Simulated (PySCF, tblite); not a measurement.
# C6H12BNO: geometry, infrared bands, NMR shifts, electronic excitations and core binding energies

Aim: predict the infrared bands, NMR shifts, electronic excitations and core binding energies of C6H12BNO (`[BH3-][O+]1C[C@@H](C)C[C@@H]1C#N`).

Programs: tblite 0.8.0 and PySCF 2.14.0, with density-fitted response routines of our own. Each step states its level of theory. These are calculated values for one molecule in the gas phase, unless marked as measured. Atoms count from 0, in the outputs and in this text.

### 1 The molecule as given

21 atoms, charge 0, multiplicity 1; geometry from: force field or distance geometry start.

Bonds of the start (Å): B0–O1 1.50, O1–C2 1.43, C2–C3 1.52, C3–C4 1.52, C3–C5 1.51, C5–C6 1.53, C6–C7 1.48, C7–N8 1.15, C6–O1 1.42, B0–H9 1.19, B0–H10 1.20, B0–H11 1.19, C2–H12 1.11, C2–H13 1.13, C3–H14 1.12, C4–H15 1.11, C4–H16 1.11, C4–H17 1.12, C5–H18 1.12, C5–H19 1.11, C6–H20 1.11.

### 2 Geometry optimisation with GFN2-xTB

Job settings and geometry (Å):

```
{"job": {"kind": "relax", "xc": "GFN2-xTB", "basis": "xTB"}, "charge": 0, "multiplicity": 1}
B     -2.054000    -1.381000     0.029500
O     -0.922800    -0.558500     0.558700
C      0.327500    -1.040400     0.064800
C      1.302000     0.116000     0.210100
C      2.464600     0.037400    -0.769600
C      0.427800     1.336600     0.034400
C     -0.999600     0.807900     0.170500
C     -1.732900     1.576100     1.197200
N     -2.314900     2.169600     1.994200
H     -2.122100    -1.334900    -1.158700
H     -3.094900    -0.976100     0.476000
H     -1.948400    -2.519100     0.371400
H      0.659000    -1.912700     0.662600
H      0.265300    -1.330600    -1.020500
H      1.704400     0.104800     1.258100
H      3.140500     0.907000    -0.612000
H      3.046200    -0.891100    -0.611200
H      2.093800     0.048500    -1.824600
H      0.693100     2.105700     0.809200
H      0.573300     1.794900    -0.963400
H     -1.516600     0.956800    -0.804600
```

Launch:

```bash
$ OMP_NUM_THREADS=1 python probes_run.py task.json out
```

One launch serves the whole session: the jobs run in the order shown.

What it wrote:

```text
step      E/eV     max force
  0    -738.52291    2.479
  1    -738.70652    2.960
  2    -738.63413    5.801
  3    -738.82518    0.540
  4    -738.84272    0.304
  5    -738.85795    0.423
  6    -738.86297    0.215
  7    -738.86664    0.120
  8    -738.86862    0.124
  9    -738.87018    0.103
 10    -738.87148    0.079
 11    -738.87244    0.053
 12    -738.87294    0.046
 13    -738.87325    0.039
 14    -738.87359    0.038
 15    -738.87400    0.048
 16    -738.87440    0.047
 17    -738.87475    0.040
 18    -738.87508    0.044
 19    -738.87545    0.044
 20    -738.87584    0.049
 21    -738.87623    0.059
 22    -738.87662    0.054
 23    -738.87702    0.050
 24    -738.87747    0.050
 25    -738.87793    0.058
 26    -738.87838    0.049
 27    -738.87876    0.042
 28    -738.87906    0.044
 29    -738.87936    0.044
 30    -738.87972    0.061
 31    -738.88013    0.061
 32    -738.88052    0.044
 33    -738.88085    0.043
 34    -738.88116    0.048
 35    -738.88154    0.050
 36    -738.88194    0.043
 37    -738.88225    0.041
 38    -738.88245    0.034
 39    -738.88263    0.030
 40    -738.88285    0.040
 41    -738.88310    0.044
 42    -738.88334    0.052
 43    -738.88358    0.047
 44    -738.88383    0.041
 45    -738.88407    0.035
 46    -738.88425    0.034
 47    -738.88439    0.027
 48    -738.88454    0.031
 49    -738.88473    0.037
 50    -738.88490    0.026
 51    -738.88499    0.021
 52    -738.88504    0.017
 53    -738.88509    0.019
 54    -738.88516    0.020
 55    -738.88524    0.021
 56    -738.88531    0.018
 57    -738.88537    0.019
 58    -738.88543    0.019
 59    -738.88548    0.015
 60    -738.88552    0.017
 61    -738.88556    0.013
 62    -738.88559    0.014
 63    -738.88563    0.015
 64    -738.88567    0.014
 65    -738.88571    0.015
 66    -738.88575    0.014
 67    -738.88579    0.015
 68    -738.88585    0.016
 69    -738.88590    0.017
 70    -738.88594    0.015
 71    -738.88599    0.015
 72    -738.88604    0.014
 73    -738.88608    0.014
 74    -738.88612    0.015
 75    -738.88615    0.013
 76    -738.88619    0.015
 77    -738.88625    0.023
 78    -738.88634    0.031
 79    -738.88645    0.032
 80    -738.88660    0.027
 81    -738.88677    0.026
 82    -738.88695    0.024
 83    -738.88710    0.030
 84    -738.88724    0.030
 85    -738.88737    0.024
 86    -738.88752    0.026
 87    -738.88766    0.024
 88    -738.88778    0.021
 89    -738.88790    0.025
 90    -738.88806    0.033
 91    -738.88831    0.037
 92    -738.88858    0.061
 93    -738.88886    0.041
 94    -738.88910    0.035
 95    -738.88938    0.030
 96    -738.88953    0.028
 97    -738.88975    0.026
 98    -738.88986    0.028
 99    -738.88996    0.021
100    -738.89006    0.022
101    -738.89018    0.043
102    -738.89029    0.067
103    -738.89043    0.025
104    -738.89064    0.032
105    -738.89087    0.045
106    -738.89117    0.037
107    -738.89155    0.049
108    -738.89201    0.099
109    -738.89240    0.078
110    -738.89294    0.128
111    -738.89342    0.066
112    -738.89390    0.087
113    -738.89445    0.060
114    -738.89503    0.047
115    -738.89588    0.046
116    -738.89665    0.056
117    -738.89605    0.383
118    -738.89760    0.068
119    -738.89795    0.069
120    -738.89847    0.096
121    -738.89902    0.291
122    -738.89981    0.099
123    -738.90065    0.042
124    -738.90139    0.051
125    -738.90177    0.041
126    -738.90210    0.059
127    -738.90249    0.025
128    -738.90264    0.062
129    -738.90272    0.042
130    -738.90278    0.022
131    -738.90289    0.033
132    -738.90302    0.030
133    -738.90322    0.047
134    -738.90342    0.039
135    -738.90367    0.036
136    -738.90394    0.030
137    -738.90416    0.032
138    -738.90427    0.052
139    -738.90435    0.053
140    -738.90444    0.020
141    -738.90453    0.020
142    -738.90461    0.018
143    -738.90469    0.016
144    -738.90474    0.012
145    -738.90477    0.026
146    -738.90479    0.013
147    -738.90482    0.009
```

Relaxation path: (not every step is listed) (the energy doesn't fall at every step)

| step | energy from step 0 (eV) | largest force (eV/Å) |
| --- | --- | --- |
| 0 | 0.0000 | 2.4786 |
| 1 | -0.1836 | 2.9600 |
| 2 | -0.1112 | 5.8005 |
| 3 | -0.3023 | 0.5400 |
| 4 | -0.3198 | 0.3044 |
| 5 | -0.3350 | 0.4225 |
| 6 | -0.3401 | 0.2154 |
| 7 | -0.3437 | 0.1198 |
| 8 | -0.3457 | 0.1236 |
| 21 | -0.3533 | 0.0587 |
| 34 | -0.3582 | 0.0484 |
| 47 | -0.3615 | 0.0275 |
| 60 | -0.3626 | 0.0167 |
| 73 | -0.3632 | 0.0141 |
| 86 | -0.3646 | 0.0256 |
| 99 | -0.3670 | 0.0214 |
| 112 | -0.3710 | 0.0868 |
| 125 | -0.3789 | 0.0409 |
| 138 | -0.3814 | 0.0517 |
| 142 | -0.3817 | 0.0176 |
| 143 | -0.3818 | 0.0159 |
| 144 | -0.3818 | 0.0121 |
| 145 | -0.3819 | 0.0259 |
| 146 | -0.3819 | 0.0132 |
| 147 | -0.3819 | 0.0091 |

Close pairs (by a distance rule), those that changed most:

| bond | before (Å) | after (Å) | change (Å) |
| --- | --- | --- | --- |
| B0–O1 | 1.495 | 1.648 | +0.153 |
| C5–H18 | 1.123 | 1.089 | -0.035 |
| C4–H17 | 1.118 | 1.088 | -0.031 |
| C2–H13 | 1.125 | 1.095 | -0.030 |
| C3–H14 | 1.123 | 1.095 | -0.027 |
| C4–H15 | 1.113 | 1.087 | -0.025 |
| C6–C7 | 1.477 | 1.453 | -0.024 |
| C4–H16 | 1.107 | 1.087 | -0.020 |

The end geometry stands in the next job.

### 3 Vibrational analysis with GFN2-xTB

Job settings and geometry (Å):

```
{"job": {"kind": "ir", "xc": "GFN2-xTB", "basis": "xTB"}, "charge": 0, "multiplicity": 1}
B     -2.153933    -1.393924    -0.384714
O     -1.007725    -0.583228     0.479071
C      0.329026    -1.023888     0.223029
C      1.209314     0.227259     0.231216
C      2.484778     0.069047    -0.581215
C      0.236471     1.267388    -0.330432
C     -1.079297     0.841446     0.327585
C     -1.207195     1.444820     1.643476
N     -1.275136     1.921570     2.679072
H     -1.982411    -1.085893    -1.526229
H     -3.176316    -1.004464     0.074059
H     -1.921595    -2.531882    -0.152434
H      0.593956    -1.751848     0.992909
H      0.360702    -1.511927    -0.756669
H      1.462587     0.494639     1.262910
H      3.042126     1.002386    -0.593399
H      3.115720    -0.702656    -0.147310
H      2.255259    -0.210427    -1.607072
H      0.510335     2.291280    -0.081763
H      0.159697     1.167874    -1.414215
H     -1.965284     1.089372    -0.265792
```

What it wrote:

```text
mode    cm-1     km/mol
  1      25.6     10.54
  2      90.5      2.02
  3     132.6      9.74
  4     185.0      4.66
  5     209.8      1.24
  6     220.5      1.09
  7     250.5      5.98
  8     305.2      2.41
  9     327.8      4.38
 10     417.2     17.47
 11     438.0      8.83
 12     466.0      3.62
 13     544.2      1.17
 14     610.7     17.39
 15     750.7     27.31
 16     842.7      7.32
 17     871.6     10.24
 18     885.1     19.96
 19     902.4     13.72
 20     920.6     43.70
 21     946.1     23.81
 22     967.8      5.01
 23     978.5     10.75
 24    1034.4     12.81
 25    1063.2     47.05
 26    1097.3      7.49
 27    1133.5    201.59
 28    1134.5     15.29
 29    1150.1     11.49
 30    1163.8      7.34
 31    1196.1      4.94
 32    1222.9      0.83
 33    1241.3     47.89
 34    1247.8     36.61
 35    1257.1      0.66
 36    1269.7      1.08
 37    1284.7      1.38
 38    1312.1      1.18
 39    1343.0      1.39
 40    1416.0      4.76
 41    1467.3      4.22
 42    1478.8      0.46
 43    1492.7      3.73
 44    1495.8      6.07
 45    2409.0    131.69
 46    2419.8    240.26
 47    2505.4    198.90
 48    2523.2    199.17
 49    2937.4      2.97
 50    2940.0      4.64
 51    2948.9     32.90
 52    2983.1     15.38
 53    2997.7     22.99
 54    3025.7     12.88
 55    3038.2     30.49
 56    3045.3     25.52
 57    3050.2     18.60
```

Which atoms move in the most intense modes:

| cm⁻¹ | km/mol | atoms |
| --- | --- | --- |
| 921 | 43.7 | O1 18 %, C6 17 %, H9 12 % |
| 1063 | 47.0 | O1 28 %, C6 22 %, C2 18 %, C5 12 % |
| 1134 | 201.6 | H9 32 %, H10 25 %, H11 23 % |
| 1241 | 47.9 | H9 55 %, H11 20 %, H10 15 % |
| 2409 | 131.7 | C7 59 %, N8 40 % |
| 2420 | 240.3 | H9 92 % |
| 2505 | 198.9 | H10 93 % |
| 2523 | 199.2 | H11 93 % |

### 4 Optimising the geometry at PBE0-D3(BJ)/def2-SVP

Job settings and geometry (Å):

```
{"job": {"xc": "PBE0", "basis": "def2-SVP", "d3": "d3bj", "grid": 1, "shake": 0.01, "kind": "geom"}, "charge": 0, "multiplicity": 1}
B     -2.133520    -1.419480    -0.380530
O     -1.013400    -0.587750     0.476920
C      0.308830    -1.026210     0.214380
C      1.242540     0.229520     0.227690
C      2.481970     0.062370    -0.591770
C      0.232560     1.272210    -0.332820
C     -1.069720     0.839450     0.327830
C     -1.191740     1.450270     1.638420
N     -1.276960     1.926980     2.698420
H     -1.985110    -1.088330    -1.516210
H     -3.185180    -1.007380     0.082880
H     -1.915790    -2.530970    -0.145730
H      0.565670    -1.741630     0.983310
H      0.344020    -1.509160    -0.749660
H      1.458140     0.483870     1.263170
H      3.041600     1.016440    -0.585920
H      3.117660    -0.691540    -0.149370
H      2.246000    -0.204590    -1.601250
H      0.508190     2.283450    -0.079470
H      0.134760     1.174780    -1.409300
H     -1.981670     1.089990    -0.275430
```

What it wrote:

```text
step   0  E = -389.89085652  max force = 0.043440
step   1  E = -389.89726217  max force = 0.013472
step   2  E = -389.89905061  max force = 0.007699
step   3  E = -389.90016119  max force = 0.005961
step   4  E = -389.90033923  max force = 0.001559
step   5  E = -389.90036639  max force = 0.000664
step   6  E = -389.90037450  max force = 0.000514
step   7  E = -389.90037993  max force = 0.000646
step   8  E = -389.90038224  max force = 0.000730
step   9  E = -389.90038423  max force = 0.000548
step  10  E = -389.90038618  max force = 0.000299
optimisation converged
```

It took 3.2 min on 1 thread of Arm Neoverse V2, shared host; peak memory 0.9 GiB.

Along the way:

| step | energy from step 0 (eV) | largest force component (eV/Å) |
| --- | --- | --- |
| 0 | 0.0000 | 2.2338 |
| 1 | -0.1743 | 0.6928 |
| 2 | -0.2230 | 0.3959 |
| 3 | -0.2532 | 0.3065 |
| 4 | -0.2580 | 0.0802 |
| 5 | -0.2588 | 0.0341 |
| 6 | -0.2590 | 0.0264 |
| 7 | -0.2591 | 0.0332 |
| 8 | -0.2592 | 0.0375 |
| 9 | -0.2593 | 0.0282 |
| 10 | -0.2593 | 0.0154 |

Distances of close pairs at the start and the end, largest changes first:

| bond | before (Å) | after (Å) | change (Å) |
| --- | --- | --- | --- |
| B0–H11 | 1.157 | 1.218 | +0.061 |
| C2–C3 | 1.565 | 1.519 | -0.046 |
| B0–H9 | 1.192 | 1.228 | +0.036 |
| C4–H17 | 1.071 | 1.102 | +0.031 |
| O1–C2 | 1.418 | 1.445 | +0.028 |
| C3–C5 | 1.556 | 1.529 | -0.027 |
| C2–H13 | 1.079 | 1.102 | +0.023 |
| C6–H20 | 1.122 | 1.099 | -0.022 |

The end geometry stands in the next job.

| at the end point | value |
| --- | --- |
| point group (found at 0.08 Å tolerance) | C1 |
| rotational constants (GHz, main isotopes) | 2.075, 1.406, 0.984 |
| dipole moment (D) | 6.07 |

(Part 1 of 3 ends here.)
